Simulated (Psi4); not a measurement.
# ICl (iodine monochloride) at wB97M-V/def2-TZVP (core potential)

Aim: the vertical singlet–triplet gap of ICl (iodine monochloride) at wB97M-V/def2-TZVP (core potential), from 2 runs. Input form: a Python script.

The calculation is run with Psi4 1.11.

4 further runs of the same task are left out: 4 that didn't finish.

### 1 Starting point

ICl has 2 atoms, charge 0, and is taken as a singlet. SMILES: `ClI`. The shape is that of a PBE0-D4/def2-TZVP optimisation.

Bond lengths: Cl1–I2 2.312 Å.

### 2 The energy at wB97M-V/def2-TZVP (core potential)

cli.py reads:

```python
import psi4

psi4.set_memory(2200000000)
psi4.set_num_threads(1)
psi4.set_output_file('run.log', False)

m = psi4.geometry("""
Cl
I 1 2.31168
units angstrom
symmetry c1
no_reorient
no_com
""")

psi4.set_options({
    'basis': 'def2-TZVP',
    'reference': 'rks',
    'puream': True,
    'e_convergence': 1e-09,
    'd_convergence': 1e-08,
    'scf_type': 'pk',
    'dft_radial_points': 99,
    'dft_spherical_points': 590,
})

energy_value, wavefunction = psi4.energy('wb97m-v', molecule=m, return_wfn=True)
print('E =', round(energy_value, 9))
for k, v in sorted(psi4.core.scalar_variables().items()):
    print(f'{k:45s} {v:18.10f}')
```

The run is started by

```
$ python cli.py
```

run.log, cut to the lines that bear on the results:

```text
[...]
    !!!  WARNING: ECP capability is in beta. Please check occupations closely.  !!!
[...]
  Running in c1 symmetry.
[...]
  Nuclear repulsion =   97.288688112000841
[...]
  Multiplicity = 1
[...]
  Nalpha       = 21
  Nbeta        = 21
[...]
    Number of basis functions: 87
[...]
   @RKS iter   1:  -757.74500615127442   -2.60653e+00   7.38074e-03 ADIIS/DIIS
[...]
   @RKS iter  11:  -757.87643327405351   -1.45519e-11   6.70204e-09 DIIS
[...]
    Orbital Energies [Eh]
    ---------------------
    Doubly Occupied:
       1A   -101.896232     2A     -9.667247     3A     -7.372909
       4A     -7.363112     5A     -7.363112     6A     -7.055246
       7A     -5.069880     8A     -5.050694     9A     -5.050694
      10A     -2.088115    11A     -2.082030    12A     -2.082030
      13A     -2.066029    14A     -2.066028    15A     -0.976682
      16A     -0.811440    17A     -0.507702    18A     -0.468191
      19A     -0.468191    20A     -0.365698    21A     -0.365698
[...]
  @RKS Final Energy:  -757.87643327405351
   => Energetics <=
    Nuclear Repulsion Energy =             97.2886881120008411
    One-Electron Energy =               -1346.8402106191695111
    Two-Electron Energy =                 529.1080784719318899
    DFT Exchange-Correlation Energy =     -37.5993323775315602
    Empirical Dispersion Energy =           0.0000000000000000
    VV10 Nonlocal Energy =                  0.1663431387148017
    Total Energy =                       -757.8764332740535110
[...]
 Multipole Moments:
 ------------------------------------------------------------------------------------
     Multipole            Electronic (a.u.)      Nuclear  (a.u.)        Total (a.u.)
 ------------------------------------------------------------------------------------
 L = 1.  Multiply by 2.5417464519 to convert [e a0] to [Debye]
 Dipole X            :          0.0000001            0.0000000            0.0000001
 Dipole Y            :         -0.0000000            0.0000000           -0.0000000
 Dipole Z            :         35.1040959          -34.6282319            0.4758640
 Magnitude           :                                                    0.4758640
[...]
```

On the terminal:

```text
E = -757.876433274
CURRENT ENERGY                                   -757.8764332741
CURRENT REFERENCE ENERGY                         -757.8764332741
DD SOLVATION ENERGY                                 0.0000000000
DFT FUNCTIONAL TOTAL ENERGY                      -757.8764332741
DFT TOTAL ENERGY                                 -757.8764332741
DFT VV10 ENERGY                                     0.1663431387
DFT XC ENERGY                                     -37.5993323775
GRID ELECTRONS ALPHA                               21.0000000855
GRID ELECTRONS BETA                                21.0000000855
GRID ELECTRONS TOTAL                               42.0000001711
NUCLEAR REPULSION ENERGY                           97.2886881120
ONE-ELECTRON ENERGY                             -1346.8402106192
PCM POLARIZATION ENERGY                             0.0000000000
PE ENERGY                                           0.0000000000
SCF ITERATION ENERGY                             -757.8764332741
SCF ITERATIONS                                     11.0000000000
SCF TOTAL ENERGY                                 -757.8764332741
TWO-ELECTRON ENERGY                               529.1080784719
XC GRID RADIAL POINTS                              99.0000000000
XC GRID SPHERICAL POINTS                          590.0000000000
XC GRID TOTAL POINTS                           106183.0000000000
```

It took 9.6 s on 1 thread of AMD EPYC 9R45 (Zen 5), shared host; peak memory 0.91 GiB.

### 3 The triplet

cli.xyz reads:

```xyz
2
ClI
Cl     0.000000     0.000000    -0.002580
I      0.000000     0.000000     2.309100
```

calc.py reads:

```python
import psi4

psi4.set_memory(2200000000)
psi4.set_num_threads(1)
psi4.core.set_output_file('cli.out', False)

with open('cli.xyz') as f:
    atoms = ''.join(f.readlines()[2:])
mol = psi4.geometry('0 3\n' + atoms + 'symmetry c1\nno_reorient\nno_com')

psi4.set_options({
    'basis': 'def2-TZVP',
    'reference': 'uks',
    'puream': True,
    'e_convergence': 1e-09,
    'd_convergence': 1e-08,
    'scf_type': 'pk',
    'dft_radial_points': 99,
    'dft_spherical_points': 590,
    'maxiter': 100,
})

e_tot, wfn = psi4.energy("wb97m-v", return_wfn=True)
print(f'wb97m-v energy: {e_tot:.10f} Eh')
for k, v in sorted(psi4.core.scalar_variables().items()):
    print(f'{k:45s} {v:18.10f}')
```

The run is started by

```
$ python calc.py
```

cli.out, cut to the lines that bear on the results:

```text
[...]
    !!!  WARNING: ECP capability is in beta. Please check occupations closely.  !!!
[...]
  Running in c1 symmetry.
[...]
  Nuclear repulsion =   97.288688112000813
[...]
  Multiplicity = 3
[...]
  Nalpha       = 22
  Nbeta        = 20
[...]
    Number of basis functions: 87
[...]
   @UKS iter   1:  -757.66324799237486   -2.52481e+00   7.31097e-03 ADIIS/DIIS
[...]
   @UKS iter  14:  -757.79106221832558   -2.84217e-12   3.55507e-09 DIIS
[...]
   @S^2 Observed:                2.006034744E+00
[...]
    Orbital Energies [Eh]
    ---------------------
    Alpha Occupied:
       1A   -101.867333     2A     -9.640934     3A     -7.345972
       4A     -7.342607     5A     -7.336172     6A     -7.069077
       7A     -5.078026     8A     -5.073257     9A     -5.061842
      10A     -2.100635    11A     -2.099557    12A     -2.090149
      13A     -2.086104    14A     -2.084255    15A     -0.975410
      16A     -0.840747    17A     -0.535800    18A     -0.483255
      19A     -0.464036    20A     -0.400082    21A     -0.376079
      22A     -0.279418
    Alpha Virtual:
      23A      0.193198    24A      0.200631    25A      0.212605
[...]
  @UKS Final Energy:  -757.79106221832558
   => Energetics <=
    Nuclear Repulsion Energy =             97.2886881120008127
    One-Electron Energy =               -1346.8815538257231310
    Two-Electron Energy =                 529.2510116488615495
    DFT Exchange-Correlation Energy =     -37.6154741688942309
    Empirical Dispersion Energy =           0.0000000000000000
    VV10 Nonlocal Energy =                  0.1662660154295176
    Total Energy =                       -757.7910622183255782
[...]
 Multipole Moments:
 ------------------------------------------------------------------------------------
     Multipole            Electronic (a.u.)      Nuclear  (a.u.)        Total (a.u.)
 ------------------------------------------------------------------------------------
 L = 1.  Multiply by 2.5417464519 to convert [e a0] to [Debye]
 Dipole X            :         -0.0000000            0.0000000           -0.0000000
 Dipole Y            :         -0.0000000            0.0000000           -0.0000000
 Dipole Z            :       -108.3518344          109.0062815            0.6544471
 Magnitude           :                                                    0.6544471
[...]
```

The script printed:

```text
wb97m-v energy: -757.7910622183 Eh
CURRENT ENERGY                                   -757.7910622183
CURRENT REFERENCE ENERGY                         -757.7910622183
DD SOLVATION ENERGY                                 0.0000000000
DFT FUNCTIONAL TOTAL ENERGY                      -757.7910622183
DFT TOTAL ENERGY                                 -757.7910622183
DFT VV10 ENERGY                                     0.1662660154
DFT XC ENERGY                                     -37.6154741689
GRID ELECTRONS ALPHA                               22.0000000911
GRID ELECTRONS BETA                                20.0000000708
GRID ELECTRONS TOTAL                               42.0000001619
NUCLEAR REPULSION ENERGY                           97.2886881120
ONE-ELECTRON ENERGY                             -1346.8815538257
PCM POLARIZATION ENERGY                             0.0000000000
PE ENERGY                                           0.0000000000
SCF ITERATION ENERGY                             -757.7910622183
SCF ITERATIONS                                     14.0000000000
SCF TOTAL ENERGY                                 -757.7910622183
TWO-ELECTRON ENERGY                               529.2510116489
XC GRID RADIAL POINTS                              99.0000000000
XC GRID SPHERICAL POINTS                          590.0000000000
XC GRID TOTAL POINTS                           106183.0000000000
```

Wall time 15 s (1 thread of AMD EPYC 9R45 (Zen 5), shared host); peak memory 0.91 GiB.

### 4 Outcome

At wB97M-V/def2-TZVP (core potential):

```
                                        quantity          value
                           singlet: total energy  -757.87643 Eh
                          singlet: dipole moment         1.21 D
                            singlet: HOMO energy       -9.95 eV
                            singlet: LUMO energy       -1.30 eV
                          singlet: HOMO–LUMO gap        8.65 eV
                           triplet: total energy  -757.79106 Eh
                          triplet: dipole moment         1.66 D
     triplet: HOMO energy (highest over α and β)       -7.60 eV
      triplet: LUMO energy (lowest over α and β)       -3.57 eV
                                   triplet: ⟨S²⟩          2.006
vertical energy of the triplet above the singlet       2.323 eV
```

**Reading.** At this shape the triplet lies 2.32 eV (224 kJ/mol) above the singlet.
